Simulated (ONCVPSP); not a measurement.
# N: generating and testing an ONCV potential

Do these settings give a usable potential? It is generated, then checked for transferability, scattering, ghosts and hardness.

The numbers are computed with ONCVPSP 4.0.1.1 (patched build) (PBE, scalar-relativistic, spin-unpolarised reference atom).

### Step 1. The design

Typed settings, in words:

```json
{"element": "nitrogen (N, Z = 7)", "type": "optimised norm-conserving Vanderbilt (ONCV)", "frozen core": "[He]", "valence charge": "5", "reference configuration": "2s2 2p3", "partial waves": "2s: rc 1.10 bohr, ncon 4, nbas 8, qcut 7.2 1/bohr, local; 2p: rc 1.70 bohr, ncon 4, nbas 8, qcut 7.2 1/bohr, 2 projectors, debl 2.8 Ha; d scattering state at 0.33 Ha: rc 1.80 bohr, ncon 4, nbas 7, qcut 5.4 1/bohr, 2 projectors, debl 1.2 Ha", "local potential": "the s channel", "core correction": "polynomial model core, fcfact 0.3"}
```

### Step 2. Generating the potential

The input, N.dat:

```
# ATOM AND REFERENCE CONFIGURATION
# atsym  z   nc   nv     iexc    psfile
  N 7.00    1    2        4      upf
#
#   n    l    f
    1    0    2.00
    2    0    2.00
    2    1    3.00
#
# PSEUDOPOTENTIAL AND OPTIMIZATION
# lmax
    2
#
#   l,   rc,      ep,       ncon, nbas, qcut
    0    1.10    0.00    4    8    7.20
    1    1.70    0.00    4    8    7.20
    2    1.80    0.33    4    7    5.40
#
# LOCAL POTENTIAL
# lloc, lpopt,  rc(5),   dvloc0
    0    5    1.10    0.00
#
# VANDERBILT-KLEINMAN-BYLANDER PROJECTORs
# l, nproj, debl
    0    0    3.20
    1    2    2.80
    2    2    1.20
#
# MODEL CORE CHARGE
# icmod, fcfact, rcfact
    1    0.30    0.00
#
# LOG DERIVATIVE ANALYSIS
# epsh1, epsh2, depsh
   -2.00    5.00    0.02
#
# OUTPUT GRID
# rlmax, drl
    6.00    0.01
#
# TEST CONFIGURATIONS
# ncnf
    4
# nvcnf
#   n    l    f
    2
    2    0    2.00
    2    1    2.00
#
    2
    2    0    2.00
    2    1    1.00
#
    2
    2    0    2.00
    2    1    0.00
#
    2
    2    0    2.00
    2    1    2.50
#
```

The run is started by

```
$ oncvpsp.x < N.dat > N.out
```

Output in N.out (without the consistency checks and plot data):

```text
ONCVPSP  (Optimized Norm-Conservinng Vanderbilt PSeudopotential)
scalar-relativistic version 4.0.1.1, modified

#   n    l    f        energy (Ha)
    1    0    2.00    -1.4138222E+01
    2    0    2.00    -6.8290674E-01
    2    1    3.00    -2.6054783E-01

Reference configufation results
  iterations    23
  all-electron total energy (Ha)   -5.44530351D+01

Begin loop to  construct optimized pseudo wave functions
and semi-local pseudopoentials for all angular momenta

Calculating optimized projector #   1

 for l=   0

    Fraction of norm inside rc  0.412647
    Optimizing pswf for qcut=   7.21 a_B^-1,  ecut=  26.01 Ha
    Residual kinetic energy error=  4.36D-04 Ha

    Energy error per electron        Cutoff
         Ha          eV             Ha
         0.01000     0.27211       15.37
         0.00100     0.02721       23.12
         0.00010     0.00272       75.21
         0.00001     0.00027      141.52

   Wellstate for l =  1  n =  4
     eigenvalue =   2.5395
     asymptotic potential =   3.0395
     half-point radius =  3.1276

Calculating optimized projector #   1

 for l=   1

    Fraction of norm inside rc  0.686571
    Optimizing pswf for qcut=   7.21 a_B^-1,  ecut=  26.00 Ha
    Residual kinetic energy error=  1.41D-05 Ha

    Energy error per electron        Cutoff
         Ha          eV             Ha
         0.01000     0.27211       15.18
         0.00100     0.02721       19.51
         0.00010     0.00272       23.01
         0.00001     0.00027       28.34

Calculating optimized projector #   2

 for l=   1

    Fraction of norm inside rc  0.185535
    Optimizing pswf for qcut=   7.21 a_B^-1,  ecut=  26.00 Ha
    Residual kinetic energy error=  2.66D-04 Ha

    Energy error per electron        Cutoff
         Ha          eV             Ha
         0.01000     0.27211       18.57
         0.00100     0.02721       23.34
         0.00010     0.00272       36.63
         0.00001     0.00027       87.60

   Wellstate for l =  2  n =  3
     eigenvalue =   0.3300
     asymptotic potential =   0.8300
     half-point radius =  6.3234

   Wellstate for l =  2  n =  4
     eigenvalue =   1.5300
     asymptotic potential =   2.0300
     half-point radius =  3.9807

Calculating optimized projector #   1

 for l=   2

    Fraction of norm inside rc  0.026142
    Optimizing pswf for qcut=   5.39 a_B^-1,  ecut=  14.54 Ha
    Residual kinetic energy error=  7.00D-06 Ha

    Energy error per electron        Cutoff
         Ha          eV             Ha
         0.01000     0.27211        1.62
         0.00100     0.02721        5.07
         0.00010     0.00272        9.64
         0.00001     0.00027       13.95

Calculating optimized projector #   2

 for l=   2

    Fraction of norm inside rc  0.224690
    Optimizing pswf for qcut=   5.39 a_B^-1,  ecut=  14.54 Ha
    Residual kinetic energy error=  3.23D-04 Ha

    Energy error per electron        Cutoff
         Ha          eV             Ha
         0.01000     0.27211        7.85
         0.00100     0.02721       12.57
         0.00010     0.00272       16.75
         0.00001     0.00027       31.68

Construct Vanderbilt / Kleinmman-Bylander projectors

B matrix Hermiticity error, ll=   1
   1   2   -8.1204E-05

  Orthonormal projector coefficients -5.6049E+00 -8.4475E-01

B matrix Hermiticity error, ll=   2
   1   2    7.8186E-06

  Orthonormal projector coefficients -2.7115E+00 -1.1611E+00

Model core correction analysis
  based on d2Exc/dn_idn_j

d2excae - all-electron derivatives

   -4.712447D-02   -3.790935D-02
   -3.837769D-02   -3.378256D-02

d2excps - pseudofunction derivatives with no core correction

   -4.608498D-02   -3.985658D-02
   -4.032384D-02   -3.564569D-02

rms 2nd derivative error    1.741478E-03

Polynomial model core charge

d2excps - pseudofunction derivatives with core correction

   -4.513441D-02   -3.961383D-02
   -4.008074D-02   -3.555484D-02

rms 2nd derivative error    1.796314E-03

Pseudoatom total energy   -9.620628

Diagnostic tests using Vanderbilt-Kleinman-Bylander pseudopotentials
  1 or more projectors used as specified by nproj input data

   l    rcore       rmatch      e in        delta e   norm test  slope test

   0   1.1035545   1.1370608  -0.6829067  -0.0000095   0.9999987   1.0000357

   1   1.7078368   1.7596904  -0.2605478  -0.0000016   1.0000182   1.0000262
   1   1.7078368   1.7596904   2.5394522   0.0000341   1.0000564   1.0000564

   2   1.8023046   1.8570265   0.3300000   0.0000047   1.0000252   1.0000252
   2   1.8023046   1.8570265   1.5300000   0.0000103   1.0000698   1.0000698

 Testing for bound ghosts
   n   l    E NL Schr. Eq   E Basis Diag.   E Cutoff

   2   1       -0.260549       -0.257328    103.57

 Testing for highly-localized positive-energy ghosts
       l    <radius>/rc     E Basis Diag.   E Cutoff

Test configuration 0

   n   l     f        eae           eps        diff
   1   0  2.0000  -14.13822183
   2   0  2.0000   -0.68290674   -0.68291621   -9.47D-06
   2   1  3.0000   -0.26054783   -0.26054939   -1.56D-06

    Total energies and differences
      AE_ref= -5.44530351D+01  AE_tst= -5.44530351D+01  dif=  0.00D+00
      PS_ref= -9.62062827D+00  PS_tst= -9.62062827D+00  dif= -1.24D-14
      PSP excitation error=  1.24D-14

Test configuration 1

   n   l     f        eae           eps        diff
   1   0  2.0000  -14.76144207
   2   0  2.0000   -1.19296401   -1.19216399    8.00D-04
   2   1  2.0000   -0.76027961   -0.75666307    3.62D-03

    Total energies and differences
      AE_ref= -5.44530351D+01  AE_tst= -5.39535657D+01  dif=  4.99D-01
      PS_ref= -9.62062827D+00  PS_tst= -9.12240380D+00  dif=  4.98D-01
      PSP excitation error=  1.24D-03

Test configuration 2

   n   l     f        eae           eps        diff
   1   0  2.0000  -15.57681778
   2   0  2.0000   -1.80659260   -1.79986197    6.73D-03
   2   1  1.0000   -1.37852229   -1.36099901    1.75D-02

    Total energies and differences
      AE_ref= -5.44530351D+01  AE_tst= -5.28932188D+01  dif=  1.56D+00
      PS_ref= -9.62062827D+00  PS_tst= -8.07140394D+00  dif=  1.55D+00
      PSP excitation error=  1.06D-02

Test configuration 3

   n   l     f        eae           eps        diff
   1   0  2.0000  -16.56788995
   2   0  2.0000   -2.50354763   -2.48008901    2.35D-02

    Total energies and differences
      AE_ref= -5.44530351D+01  AE_tst= -5.11629894D+01  dif=  3.29D+00
      PS_ref= -9.62062827D+00  PS_tst= -6.37325162D+00  dif=  3.25D+00
      PSP excitation error=  4.27D-02

Test configuration 4

   n   l     f        eae           eps        diff
   1   0  2.0000  -14.42426517
   2   0  2.0000   -0.92317286   -0.92313978    3.31D-05
   2   1  2.5000   -0.49404580   -0.49305572    9.90D-04

    Total energies and differences
      AE_ref= -5.44530351D+01  AE_tst= -5.42658563D+01  dif=  1.87D-01
      PS_ref= -9.62062827D+00  PS_tst= -9.43363858D+00  dif=  1.87D-01
      PSP excitation error=  1.89D-04
```

It took 3.2 s on 1 thread of Neoverse-N1, shared host.

Partial waves on a coarse radial grid (AE all-electron, PS pseudo):

```
r (bohr)   2p AE   2p PS
   0.090  0.0609  0.0230
   0.180  0.1836  0.0889
   0.270  0.3175  0.1893
   0.360  0.4406  0.3115
   0.450  0.5443  0.4411
   0.540  0.6270  0.5641
   0.630  0.6901  0.6692
   0.720  0.7348  0.7492
   0.810  0.7630  0.8013
   0.900  0.7775  0.8268
   0.990  0.7807  0.8299
   1.080  0.7750  0.8162
   1.170  0.7623  0.7919
   1.260  0.7443  0.7623
   1.350  0.7225  0.7313
   1.440  0.6979  0.7011
   1.530  0.6715  0.6722
   1.620  0.6440  0.6440
   1.710  0.6158  0.6158
   1.800  0.5875  0.5875
   1.890  0.5595  0.5594
   1.980  0.5318  0.5318
   2.070  0.5048  0.5048
   2.160  0.4786  0.4786
   2.250  0.4533  0.4533
   2.340  0.4289  0.4289
```

Densities times 4π (e/bohr³); a dash where the program caps the true core:

```
r (bohr)  pseudo valence  true core  model core
   0.090           1.536          –       35.58
   0.270           3.059          –       24.26
   0.450            4.88      6.256        5.99
   0.630           5.602      0.656       0.656
   0.810           5.027    0.07222     0.07222
   0.990            3.74   0.008205    0.008205
   1.170           2.487  0.0009575   0.0009575
   1.350           1.597  0.0001141   0.0001141
   1.530           1.027  1.381e-05   1.381e-05
   1.710          0.6641  1.658e-06   1.658e-06
   1.890          0.4303      2e-07       2e-07
   2.070          0.2799          0           0
   2.250          0.1831          0           0
```

### Step 3. Transferability, from the output's test configurations

The tests as a table, with energies relative to 2s2 2p3.

```tsv
valence configuration	charge	ΔE all-electron (eV)	error AE − PS (meV)
2s2 2p2	+1	13.591	+34
2s2 2p1	+2	42.445	+288
2s2 2p0	+3	89.528	+1162
2s2 2p2.5	+0.5	5.093	+5.1
```

### Step 4. Does it scatter like the atom?

Taken from the files of the generation run. The phase is arctan(r·R′/R) of the radial function R, unwrapped, with energies in Ha. A pole is an energy at which the radial function vanishes at the test radius. The pseudo phase is shifted by a multiple of π to meet the all-electron one at the reference energy. Levels narrower than the energy grid can be missing from the poles. The last column is the largest difference on the grid between −0.5 and +0.5 Ha.

| channel | radius (bohr) | reference (Ha) | poles AE | poles PS | window around the reference with phases within 0.05 rad (Ha) | largest difference near zero (rad) |
| --- | --- | --- | --- | --- | --- | --- |
| s | 1.12 | -0.68 | 3.16 | 2.90 | below 4.5 | 0.002 |
| p | 1.73 | -0.26 | 0.37 | 0.37 | the whole range | 0.000 |
| d | 1.82 | 0.33 | 3.22 | 3.22 | the whole range | 0.000 |

Phases (rad) along the scan:

```
E (Ha)    s AE    s PS    d AE    d PS
 -1.98   0.012   0.003   1.254   1.254
 -1.62  -0.279  -0.283   1.223   1.223
 -1.26  -0.553  -0.555   1.182   1.182
 -0.90  -0.781  -0.781   1.127   1.127
 -0.54  -0.957  -0.958   1.047   1.047
 -0.18  -1.091  -1.092   0.922   0.922
  0.18  -1.193  -1.195   0.708   0.708
  0.54  -1.273  -1.276   0.310   0.310
  0.90  -1.337  -1.341  -0.305  -0.305
  1.26  -1.389  -1.396  -0.834  -0.834
  1.62  -1.433  -1.442  -1.133  -1.133
  1.98  -1.471  -1.483  -1.302  -1.302
  2.34  -1.505  -1.519  -1.408  -1.408
  2.70  -1.535  -1.552  -1.485  -1.485
  3.06  -1.563  -1.584  -1.546  -1.546
  3.42  -1.589  -1.615  -1.600  -1.600
  3.78  -1.615  -1.647  -1.654  -1.654
  4.14  -1.639  -1.679  -1.716  -1.716
  4.50  -1.664  -1.713  -1.796  -1.797
  4.86  -1.689  -1.751  -1.923  -1.924
```

### Step 5. Convergence and ghost test

From the same output: the cutoffs (Ha) at which the residual kinetic energy of the hardest occupied pseudo-wave falls to 1 and 0.1 mHa per electron are 23 Ha and 75 Ha.

The program's own ghost test: no bound ghost flagged; no localised positive-energy state flagged.

Cutoff (Ha) at which the first wave of each channel reaches a given error (Ha per electron):

```
  error      s     p     d
1.0e-02   15.4  15.2   1.6
3.2e-03   19.4  17.5   3.1
1.0e-03   23.1  19.5   5.1
3.2e-04   28.0  21.4   7.3
1.0e-04   75.2  23.0   9.6
3.2e-05  127.6  25.0  11.7
1.0e-05  141.5  28.3  13.9
```

### Step 6. Results

```
                                                quantity                   value
  cutoffs for 1 and 0.1 mHa per electron, occupied waves         23 Ha and 75 Ha
                                            bound ghosts              none found
                                          GHOST(+) flags      none at low energy
                            largest test error (AE − PS)  +1162 meV, for 2s2 2p0
largest phase difference near zero energy, channels read               0.002 rad
 rms error of d²Exc/dn², without and with the model core       1.74 and 1.80 mHa
```

**Reading.** By total energies transferability is poor: the largest error is 1162 meV on 89.5 eV, for 2s2 2p0. That test lies far up in energy; among those under 40 eV, nearer to bonding, the largest error is 34 meV. It counts as of middling hardness, with 23 Ha needed at the looser tolerance. The tighter tolerance needs 75 Ha, and converged work needs a cutoff nearer that. At the looser tolerance the 2s wave is the slowest; 2p needs 20 Ha. The program's ghost test flags no bound state. Near zero energy the phases of the channels with partial waves agree within 0.002 rad. All of this concerns the isolated atom, not yet a solid.
